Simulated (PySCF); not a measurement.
**C₂H₅BrS₂Si: electronic excitations at several levels of theory**

How much do the electronic excitations of C₂H₅BrS₂Si (`Br[SiH]1SCCS1`) depend on the level of theory, and what does each level cost?

Programs: PySCF 2.14.0, with density-fitted response routines of our own. Each step states its level of theory. These are calculated values for one molecule in the gas phase, unless marked as measured. Atoms are numbered from 0 throughout.

## 1. The starting structure

11 atoms, charge 0, multiplicity 1; geometry from: GFN2-xTB. The atoms were then displaced at random by about 0.01 Å, so the start is not that level's minimum.

Bonds of the start (Å): Br0–Si1 2.23, Si1–S2 2.15, S2–C3 1.78, C3–C4 1.52, C4–S5 1.82, S5–Si1 2.13, Si1–H6 1.45, C3–H7 1.11, C3–H8 1.11, C4–H9 1.07, C4–H10 1.10.

## 2. Geometry optimisation at PBE0-D3(BJ)/def2-SVP

The job: settings as JSON, then the geometry in Å.

```
{"job": {"xc": "PBE0", "basis": "def2-SVP", "d3": "d3bj", "grid": 1, "shake": 0.01, "kind": "geom"}, "charge": 0, "multiplicity": 1}
Br     3.304340    -0.001750     1.330360
Si     1.727360    -0.053600    -0.248010
S      0.395350     1.635990    -0.231940
C     -0.999180     0.708600     0.383050
C     -1.122000    -0.663310    -0.268770
S      0.360330    -1.647730     0.106700
H      2.410140    -0.147540    -1.524160
H     -1.891050     1.311690     0.129610
H     -0.952420     0.631920     1.490690
H     -1.220550    -0.580440    -1.331600
H     -1.974190    -1.219660     0.148400
```

Launch:

```console
$ OMP_NUM_THREADS=1 python probes_run.py task.json out
```

One launch serves the whole session: the jobs run in the order shown.

The log of the run:

```text
step   0  E = -3737.87582636  max force = 0.025049
step   1  E = -3737.87846172  max force = 0.005950
step   2  E = -3737.87879507  max force = 0.001798
step   3  E = -3737.87891973  max force = 0.002345
step   4  E = -3737.87895409  max force = 0.002639
step   5  E = -3737.87898206  max force = 0.001614
step   6  E = -3737.87902109  max force = 0.000651
step   7  E = -3737.87903551  max force = 0.000966
step   8  E = -3737.87904047  max force = 0.000700
step   9  E = -3737.87904648  max force = 0.000688
step  10  E = -3737.87905121  max force = 0.000554
step  11  E = -3737.87905320  max force = 0.000777
step  12  E = -3737.87905563  max force = 0.000405
optimisation converged
```

Wall time 3.8 min (1 thread of Arm Neoverse N1, shared host); peak memory 0.59 GiB.

Relaxation path:

```
step  energy from step 0 (eV)  largest force component (eV/Å)
   0                   0.0000                          1.2881
   1                  -0.0717                          0.3060
   2                  -0.0808                          0.0925
   3                  -0.0842                          0.1206
   4                  -0.0851                          0.1357
   5                  -0.0859                          0.0830
   6                  -0.0869                          0.0335
   7                  -0.0873                          0.0497
   8                  -0.0875                          0.0360
   9                  -0.0876                          0.0354
  10                  -0.0878                          0.0285
  11                  -0.0878                          0.0400
  12                  -0.0879                          0.0208
```

Distances of close pairs at the start and the end, largest changes first:

```
  bond  before (Å)  after (Å)  change (Å)
 S2–C3       1.784      1.833      +0.049
Si1–H6       1.450      1.484      +0.034
 C4–H9       1.071      1.100      +0.029
Si1–S2       2.152      2.133      -0.018
 C4–S5       1.819      1.834      +0.015
 C3–H8       1.111      1.101      -0.011
Si1–S5       2.130      2.140      +0.010
 C3–C4       1.524      1.514      -0.010
```

The next job starts from the end point, and lists it.

```
                         at the end point                value
  point group (found at 0.08 Å tolerance)                   C1
rotational constants (GHz, main isotopes)  2.119, 0.805, 0.659
                        dipole moment (D)                 2.61
```

## 3. Ultraviolet spectrum: B3LYP/def2-SVPD

The job: settings as JSON, then the geometry in Å.

```
{"job": {"kind": "uv", "xc": "B3LYP", "basis": "def2-SVPD", "ip": true}, "charge": 0, "multiplicity": 1}
Br     3.251705    -0.711443     1.056390
Si     1.795942    -0.568737    -0.628040
S      0.474071     1.102034    -0.522417
C     -0.890256     0.134431     0.228260
C     -1.102600    -1.167395    -0.514393
S      0.413316    -2.199489    -0.532319
H      2.624868    -0.496996    -1.856712
H     -1.785383     0.771448     0.159974
H     -0.670269    -0.044281     1.291662
H     -1.421077    -0.980133    -1.550468
H     -1.870853    -1.777950    -0.014259
```

With the program's defaults for keys left out, this is: TDDFT B3LYP/def2-SVPD, vertical, gas phase, core orbitals frozen in the response.

The log of the run:

```text
coarse grid: 49096 points
cycle   1  E = -3738.7137587128  dE = -4.669e-01  |g| = 3.185e-01  |ddm| = 4.699e+00
cycle   2  E = -3738.7020123262  dE =  1.175e-02  |g| = 3.647e-01  |ddm| = 1.390e+00
cycle   3  E = -3738.7426457424  dE = -4.063e-02  |g| = 7.656e-02  |ddm| = 7.963e-01
cycle   4  E = -3738.7443663397  dE = -1.721e-03  |g| = 1.774e-02  |ddm| = 1.649e-01
cycle   5  E = -3738.7444534237  dE = -8.708e-05  |g| = 7.457e-03  |ddm| = 4.205e-02
cycle   6  E = -3738.7444677014  dE = -1.428e-05  |g| = 2.158e-03  |ddm| = 1.195e-02
cycle   7  E = -3738.7444688342  dE = -1.133e-06  |g| = 4.729e-04  |ddm| = 3.826e-03
final grid: 97768 points
cycle   8  E = -3738.7444640922  dE = -4.330e-08  |g| = 6.697e-04  |ddm| = 7.245e-03
cycle   9  E = -3738.7444639195  dE =  1.727e-07  |g| = 1.027e-03  |ddm| = 2.984e-03
cycle  10  E = -3738.7444642259  dE = -3.064e-07  |g| = 8.407e-05  |ddm| = 1.738e-03
cycle  11  E = -3738.7444642278  dE = -1.953e-09  |g| = 1.173e-05  |ddm| = 1.441e-04
cycle  12  E = -3738.7444642278  dE = -1.364e-11  |g| = 4.611e-06  |ddm| = 2.401e-05
converged SCF energy = -3738.7444642278

Static polarisability (au): isotropic 110.500, principal 92.899 108.142 130.458

Singlet excitations
state   eV       nm        f      main configurations
  1   5.0644    244.8   0.00167   H->L 0.97
  2   5.3467    231.9   0.00443   H-1->L 0.91
  3   5.5638    222.8   0.01612   H->L+1 0.90
  4   5.8246    212.9   0.01641   H->L+2 0.94
  5   5.8814    210.8   0.02081   H-1->L+1 0.87, H-1->L+2 0.09
  6   6.0734    204.1   0.02637   H-1->L+2 0.85
  7   6.4308    192.8   0.00449   H->L+3 0.85
  8   6.4510    192.2   0.00983   H-2->L 0.53, H-2->L+1 0.38
  9   6.5107    190.4   0.00967   H-3->L 0.63, H->L+5 0.09
 10   6.5693    188.7   0.00794   H-3->L+1 0.61, H-2->L+1 0.27

Triplet excitations (Tamm-Dancoff, eV): 4.7557 5.0119 5.1753 5.3260
Vertical ionisation energy (delta-SCF) = 9.0188 eV
```

Run time: 4.7 min. Hardware: 1 thread of Arm Neoverse N1, shared host; peak memory 0.92 GiB.

The orbitals next to the gap, with their largest atomic shares:

```
orbital     eV                        atoms
 HOMO−3  -8.24   Br0 58 %, S2 15 %, S5 14 %
 HOMO−2  -8.18   Br0 76 %, Si1 11 %, H6 6 %
 HOMO−1  -7.33   S2 40 %, S5 26 %, Br0 10 %
   HOMO  -7.05     S5 43 %, S2 28 %, C4 7 %
   LUMO  -0.86   S2 28 %, S5 27 %, Si1 15 %
 LUMO+1  -0.61  Br0 37 %, Si1 24 %, S5 14 %
 LUMO+2  -0.31  Si1 30 %, S2 20 %, Br0 14 %
```

With each of the 10 states as a Gaussian band of 0.4 eV half-width at 1/e, the curve within the window shown has maxima at 208 nm (ε 2,900) L/(mol cm). Beyond the last state computed it falls off for lack of states. The curve at chosen wavelengths:

```
 nm  ε (L/mol/cm)
180           569
184          1030
188          1500
192          1894
196          2226
199          2456
203          2722
207          2869
211          2829
215          2602
219          2244
223          1833
227          1432
230          1162
234           855
238           613
242           430
246           296
250           201
254           134
258            88
261            64
265            41
269            25
273            15
277             9
```

Further results of this job:

```
           property  computed
  dipole moment (D)      2.70
polarisability (Å³)     16.37
 HOMO–LUMO gap (eV)      6.19
      −ε(HOMO) (eV)      7.05
```

## 4. TDDFT and polarisability: PBE0/def2-SVPD

The job, as its differences from that of step 3:

```diff
@@ -1,2 +1,2 @@
-{"job": {"kind": "uv", "xc": "B3LYP", "basis": "def2-SVPD", "ip": true}, "charge": 0, "multiplicity": 1}
+{"job": {"kind": "uv", "xc": "PBE0", "basis": "def2-SVPD", "ip": true}, "charge": 0, "multiplicity": 1}
 Br     3.251705    -0.711443     1.056390
```

Method: TDDFT PBE0/def2-SVPD, vertical, gas phase, core orbitals frozen in the response.

The log of the run:

```text
coarse grid: 49096 points
cycle   1  E = -3737.8612110917  dE = -4.482e-01  |g| = 2.845e-01  |ddm| = 4.686e+00
cycle   2  E = -3737.8570486555  dE =  4.162e-03  |g| = 3.046e-01  |ddm| = 1.227e+00
cycle   3  E = -3737.8858598443  dE = -2.881e-02  |g| = 6.225e-02  |ddm| = 6.747e-01
cycle   4  E = -3737.8869439721  dE = -1.084e-03  |g| = 1.388e-02  |ddm| = 1.337e-01
cycle   5  E = -3737.8869981700  dE = -5.420e-05  |g| = 5.267e-03  |ddm| = 3.673e-02
cycle   6  E = -3737.8870055332  dE = -7.363e-06  |g| = 1.561e-03  |ddm| = 9.955e-03
final grid: 97768 points
cycle   7  E = -3737.8870111751  dE =  7.357e-07  |g| = 2.323e-03  |ddm| = 7.778e-03
cycle   8  E = -3737.8870090793  dE =  2.096e-06  |g| = 3.582e-03  |ddm| = 8.758e-03
cycle   9  E = -3737.8870126324  dE = -3.553e-06  |g| = 1.264e-04  |ddm| = 5.409e-03
cycle  10  E = -3737.8870126364  dE = -4.071e-09  |g| = 1.612e-05  |ddm| = 2.411e-04
cycle  11  E = -3737.8870126365  dE = -5.821e-11  |g| = 5.324e-06  |ddm| = 3.934e-05
converged SCF energy = -3737.8870126365

Static polarisability (au): isotropic 109.249, principal 91.848 106.919 128.979

Singlet excitations
state   eV       nm        f      main configurations
  1   5.1739    239.6   0.00149   H->L 0.96
  2   5.4641    226.9   0.00392   H-1->L 0.91
  3   5.7543    215.5   0.01727   H->L+1 0.86
  4   5.9827    207.2   0.02090   H->L+2 0.90
  5   6.0829    203.8   0.01433   H-1->L+1 0.77, H-1->L+2 0.15
  6   6.2429    198.6   0.03389   H-1->L+2 0.76, H-1->L+1 0.14
  7   6.6374    186.8   0.01170   H-2->L+1 0.60, H-2->L 0.32
  8   6.6653    186.0   0.00002   H->L+3 0.47, H-3->L 0.38
  9   6.7165    184.6   0.01256   H->L+3 0.43, H-3->L 0.28
 10   6.7482    183.7   0.00793   H-3->L+1 0.70, H-2->L+1 0.10

Triplet excitations (Tamm-Dancoff, eV): 4.8101 5.0692 5.3087 5.4326
Vertical ionisation energy (delta-SCF) = 9.0989 eV
```

It took 4.8 min on 1 thread of Arm Neoverse N1, shared host; peak memory 0.92 GiB.

Key values: HOMO -7.31 eV, LUMO -0.68 eV; lowest singlet 5.17 eV.

## 5. TDDFT and polarisability: BHandHLYP/def2-SVPD

The job, as its differences from that of step 4:

```diff
@@ -1,2 +1,2 @@
-{"job": {"kind": "uv", "xc": "PBE0", "basis": "def2-SVPD", "ip": true}, "charge": 0, "multiplicity": 1}
+{"job": {"kind": "uv", "xc": "BHandHLYP", "basis": "def2-SVPD", "ip": true}, "charge": 0, "multiplicity": 1}
 Br     3.251705    -0.711443     1.056390
```

Method: TDDFT BHandHLYP/def2-SVPD, vertical, gas phase, core orbitals frozen in the response.

The log of the run:

```text
coarse grid: 49096 points
cycle   1  E = -3738.5586457666  dE = -3.284e-01  |g| = 3.456e-01  |ddm| = 4.431e+00
cycle   2  E = -3738.5722719530  dE = -1.363e-02  |g| = 3.111e-01  |ddm| = 1.390e+00
cycle   3  E = -3738.6016909899  dE = -2.942e-02  |g| = 4.624e-02  |ddm| = 6.415e-01
cycle   4  E = -3738.6022936788  dE = -6.027e-04  |g| = 1.328e-02  |ddm| = 1.137e-01
cycle   5  E = -3738.6023459017  dE = -5.222e-05  |g| = 3.234e-03  |ddm| = 3.350e-02
cycle   6  E = -3738.6023494080  dE = -3.506e-06  |g| = 8.835e-04  |ddm| = 8.505e-03
final grid: 97768 points
cycle   7  E = -3738.6023455952  dE = -1.444e-07  |g| = 8.322e-04  |ddm| = 5.229e-03
cycle   8  E = -3738.6023455591  dE =  3.606e-08  |g| = 9.395e-04  |ddm| = 3.132e-03
cycle   9  E = -3738.6023458171  dE = -2.579e-07  |g| = 5.570e-05  |ddm| = 1.592e-03
cycle  10  E = -3738.6023458182  dE = -1.111e-09  |g| = 2.166e-05  |ddm| = 1.310e-04
cycle  11  E = -3738.6023458184  dE = -1.946e-10  |g| = 5.020e-06  |ddm| = 6.399e-05
converged SCF energy = -3738.6023458184

Static polarisability (au): isotropic 106.220, principal 89.871 103.872 124.916

Singlet excitations
state   eV       nm        f      main configurations
  1   5.5361    224.0   0.00135   H->L 0.80
  2   5.7973    213.9   0.00430   H-1->L 0.73
  3   6.2867    197.2   0.01872   H->L+1 0.63, H-1->L+2 0.09, H-1->L+1 0.08
  4   6.4945    190.9   0.04463   H->L+2 0.61, H-1->L+2 0.11, H-1->L+1 0.11
  5   6.7597    183.4   0.00759   H-1->L+2 0.38, H-1->L+1 0.20, H->L+1 0.14
  6   6.8337    181.4   0.03743   H-1->L+1 0.43, H->L+2 0.17, H-1->L+2 0.15
  7   7.0792    175.1   0.01044   H-2->L+1 0.74
  8   7.1552    173.3   0.00292   H->L+3 0.32, H-3->L+1 0.23, H-3->L 0.17
  9   7.1851    172.6   0.02055   H-3->L+1 0.43, H->L+3 0.26
 10   7.3060    169.7   0.01237   H-3->L 0.39, H-3->L+1 0.14, H-4->L 0.09

Triplet excitations (Tamm-Dancoff, eV): 5.1395 5.3604 5.7491 5.8513
Vertical ionisation energy (delta-SCF) = 9.3102 eV
```

Run time: 3.5 min. Hardware: 1 thread of Arm Neoverse N1, shared host; peak memory 0.91 GiB.

In short: HOMO -8.36 eV, LUMO 0.19 eV; lowest singlet 5.54 eV.

## 6. TDDFT and polarisability: CAM-B3LYP/def2-SVPD

The job, as its differences from that of step 5:

```diff
@@ -1,2 +1,2 @@
-{"job": {"kind": "uv", "xc": "BHandHLYP", "basis": "def2-SVPD", "ip": true}, "charge": 0, "multiplicity": 1}
+{"job": {"kind": "uv", "xc": "CAM-B3LYP", "basis": "def2-SVPD", "ip": true}, "charge": 0, "multiplicity": 1}
 Br     3.251705    -0.711443     1.056390
```

Level: TDDFT CAM-B3LYP/def2-SVPD, vertical, gas phase, core orbitals frozen in the response.

The log of the run:

```text
coarse grid: 49096 points
cycle   1  E = -3738.7169314724  dE = -3.401e-01  |g| = 3.736e-01  |ddm| = 4.468e+00
cycle   2  E = -3738.7283829627  dE = -1.145e-02  |g| = 3.471e-01  |ddm| = 1.479e+00
cycle   3  E = -3738.7643665879  dE = -3.598e-02  |g| = 4.802e-02  |ddm| = 6.965e-01
cycle   4  E = -3738.7649370803  dE = -5.705e-04  |g| = 1.335e-02  |ddm| = 1.024e-01
cycle   5  E = -3738.7649853848  dE = -4.830e-05  |g| = 4.028e-03  |ddm| = 3.281e-02
cycle   6  E = -3738.7649907799  dE = -5.395e-06  |g| = 1.436e-03  |ddm| = 9.792e-03
final grid: 97768 points
cycle   7  E = -3738.7649805769  dE = -7.933e-08  |g| = 1.542e-03  |ddm| = 6.335e-03
cycle   8  E = -3738.7649803190  dE =  2.579e-07  |g| = 1.850e-03  |ddm| = 5.257e-03
cycle   9  E = -3738.7649813074  dE = -9.884e-07  |g| = 6.879e-05  |ddm| = 2.787e-03
cycle  10  E = -3738.7649813091  dE = -1.752e-09  |g| = 3.081e-05  |ddm| = 1.719e-04
cycle  11  E = -3738.7649813096  dE = -4.675e-10  |g| = 7.053e-06  |ddm| = 1.003e-04
converged SCF energy = -3738.7649813096

Static polarisability (au): isotropic 108.060, principal 91.388 105.680 127.112

Singlet excitations
state   eV       nm        f      main configurations
  1   5.3521    231.7   0.00121   H->L 0.82
  2   5.6100    221.0   0.00355   H-1->L 0.74
  3   6.0650    204.4   0.01856   H->L+1 0.65, H-1->L+2 0.09
  4   6.2844    197.3   0.04404   H->L+2 0.62, H-1->L+1 0.12, H-1->L+2 0.09
  5   6.5177    190.2   0.00602   H-1->L+2 0.34, H-1->L+1 0.30, H->L+1 0.12
  6   6.5959    188.0   0.03631   H-1->L+1 0.35, H-1->L+2 0.24, H->L+2 0.16
  7   6.8372    181.3   0.01168   H-2->L+1 0.79
  8   6.9390    178.7   0.00729   H-3->L+1 0.55, H-3->L 0.16
  9   6.9742    177.8   0.01092   H->L+3 0.54, H-3->L+1 0.14
 10   7.0815    175.1   0.00640   H-3->L 0.34, H-3->L+1 0.14

Triplet excitations (Tamm-Dancoff, eV): 4.9802 5.2013 5.5608 5.6724
Vertical ionisation energy (delta-SCF) = 9.3349 eV
```

Run time: 6.1 min. Hardware: 1 thread of Arm Neoverse N1, shared host; peak memory 1.1 GiB.

In short: HOMO -8.59 eV, LUMO 0.31 eV; lowest singlet 5.35 eV.

## 7. Ultraviolet spectrum: wB97X-D/def2-SVPD

The job, as its differences from that of step 6:

```diff
@@ -1,2 +1,2 @@
-{"job": {"kind": "uv", "xc": "CAM-B3LYP", "basis": "def2-SVPD", "ip": true}, "charge": 0, "multiplicity": 1}
+{"job": {"kind": "uv", "xc": "wB97X-D", "basis": "def2-SVPD", "ip": true}, "charge": 0, "multiplicity": 1}
 Br     3.251705    -0.711443     1.056390
```

Method: TDDFT wB97X-D/def2-SVPD, vertical, gas phase, core orbitals frozen in the response.

The log of the run:

```text
coarse grid: 49096 points
cycle   1  E = -3738.6357419273  dE = -3.239e-01  |g| = 4.016e-01  |ddm| = 4.404e+00
cycle   2  E = -3738.6561950054  dE = -2.045e-02  |g| = 3.558e-01  |ddm| = 1.502e+00
cycle   3  E = -3738.6927688904  dE = -3.657e-02  |g| = 3.913e-02  |ddm| = 6.809e-01
cycle   4  E = -3738.6932132477  dE = -4.444e-04  |g| = 1.354e-02  |ddm| = 9.751e-02
cycle   5  E = -3738.6932725192  dE = -5.927e-05  |g| = 4.049e-03  |ddm| = 3.796e-02
cycle   6  E = -3738.6932790679  dE = -6.549e-06  |g| = 1.571e-03  |ddm| = 1.053e-02
final grid: 97768 points
cycle   7  E = -3738.6933659871  dE = -1.643e-06  |g| = 1.399e-03  |ddm| = 1.347e-02
cycle   8  E = -3738.6933660765  dE = -8.936e-08  |g| = 1.375e-03  |ddm| = 4.869e-03
cycle   9  E = -3738.6933666280  dE = -5.516e-07  |g| = 1.013e-04  |ddm| = 2.360e-03
cycle  10  E = -3738.6933666332  dE = -5.181e-09  |g| = 5.761e-05  |ddm| = 3.211e-04
cycle  11  E = -3738.6933666346  dE = -1.415e-09  |g| = 1.093e-05  |ddm| = 1.707e-04
cycle  12  E = -3738.6933666347  dE = -1.037e-10  |g| = 4.348e-06  |ddm| = 4.130e-05
converged SCF energy = -3738.6933666347

Static polarisability (au): isotropic 107.569, principal 90.924 105.209 126.575

Singlet excitations
state   eV       nm        f      main configurations
  1   5.3779    230.5   0.00098   H->L 0.86
  2   5.6492    219.5   0.00314   H-1->L 0.79
  3   6.1125    202.8   0.01937   H->L+1 0.64, H-1->L+2 0.09
  4   6.3241    196.1   0.04030   H->L+2 0.65, H-1->L+2 0.09
  5   6.5521    189.2   0.00704   H-1->L+2 0.34, H-1->L+1 0.34, H->L+1 0.13
  6   6.6486    186.5   0.04111   H-1->L+1 0.36, H-1->L+2 0.29, H->L+2 0.14
  7   6.9038    179.6   0.01120   H-2->L+1 0.80, H-2->L 0.08
  8   7.0094    176.9   0.01034   H-3->L+1 0.61, H-3->L 0.14
  9   7.1044    174.5   0.00133   H-3->L 0.38, H-3->L+1 0.20, H->L+3 0.14
 10   7.1732    172.8   0.01081   H->L+3 0.53

Triplet excitations (Tamm-Dancoff, eV): 5.0510 5.2842 5.6408 5.7495
Vertical ionisation energy (delta-SCF) = 9.3387 eV
```

It took 5.8 min on 1 thread of Arm Neoverse N1, shared host; peak memory 1.1 GiB.

This run: HOMO -9.13 eV, LUMO 1.02 eV; lowest singlet 5.38 eV.

## 8. Excited states and response: LC-wPBE/def2-SVPD

The job, as its differences from that of step 7:

```diff
@@ -1,2 +1,2 @@
-{"job": {"kind": "uv", "xc": "wB97X-D", "basis": "def2-SVPD", "ip": true}, "charge": 0, "multiplicity": 1}
+{"job": {"kind": "uv", "xc": "LC-wPBE", "basis": "def2-SVPD", "ip": true}, "charge": 0, "multiplicity": 1}
 Br     3.251705    -0.711443     1.056390
```

Method: TDDFT LC-wPBE/def2-SVPD, vertical, gas phase, core orbitals frozen in the response.

The log of the run:

```text
coarse grid: 49096 points
cycle   1  E = -3737.8683362608  dE = -2.364e-01  |g| = 4.591e-01  |ddm| = 4.446e+00
cycle   2  E = -3737.9078312731  dE = -3.950e-02  |g| = 3.489e-01  |ddm| = 1.470e+00
cycle   3  E = -3737.9414560203  dE = -3.362e-02  |g| = 4.381e-02  |ddm| = 6.420e-01
cycle   4  E = -3737.9421745215  dE = -7.185e-04  |g| = 1.752e-02  |ddm| = 1.211e-01
cycle   5  E = -3737.9422845800  dE = -1.101e-04  |g| = 4.729e-03  |ddm| = 5.113e-02
cycle   6  E = -3737.9422959303  dE = -1.135e-05  |g| = 1.668e-03  |ddm| = 1.466e-02
cycle   7  E = -3737.9422975036  dE = -1.573e-06  |g| = 4.864e-04  |ddm| = 5.587e-03
final grid: 97768 points
cycle   8  E = -3737.9424045782  dE = -1.656e-07  |g| = 5.092e-04  |ddm| = 5.541e-03
cycle   9  E = -3737.9424046231  dE = -4.494e-08  |g| = 4.212e-04  |ddm| = 1.578e-03
cycle  10  E = -3737.9424046760  dE = -5.284e-08  |g| = 3.876e-05  |ddm| = 6.213e-04
cycle  11  E = -3737.9424046773  dE = -1.309e-09  |g| = 1.964e-05  |ddm| = 1.920e-04
cycle  12  E = -3737.9424046775  dE = -2.146e-10  |g| = 4.423e-06  |ddm| = 6.191e-05
converged SCF energy = -3737.9424046775

Static polarisability (au): isotropic 104.882, principal 88.912 102.501 123.232

Singlet excitations
state   eV       nm        f      main configurations
  1   5.6014    221.3   0.00078   H->L 0.68
  2   5.8483    212.0   0.00321   H-1->L 0.62
  3   6.5401    189.6   0.01767   H->L+1 0.44, H-1->L+2 0.12, H->L+4 0.10
  4   6.7508    183.7   0.05259   H->L+2 0.45, H-1->L+2 0.12, H-1->L+1 0.12
  5   7.0770    175.2   0.02092   H-1->L+2 0.35, H->L+1 0.10, H->L+3 0.08
  6   7.1658    173.0   0.03393   H-2->L+1 0.29, H-1->L+1 0.17, H-3->L+1 0.14
  7   7.2448    171.1   0.00735   H-3->L+1 0.29, H-1->L+1 0.18
  8   7.3470    168.8   0.01370   H-2->L+1 0.21, H-2->L 0.12, H-3->L+1 0.11
  9   7.5129    165.0   0.01038   H-3->L 0.15, H->L+3 0.14, H-2->L 0.10
 10   7.6380    162.3   0.02451   H->L+3 0.32

Triplet excitations (Tamm-Dancoff, eV): 5.1337 5.3389 5.9262 6.0123
Vertical ionisation energy (delta-SCF) = 9.7001 eV
```

It took 6.8 min on 1 thread of Arm Neoverse N1, shared host; peak memory 0.93 GiB.

In short: HOMO -9.99 eV, LUMO 1.34 eV; lowest singlet 5.60 eV.

(Continued in part 2 of 2.)
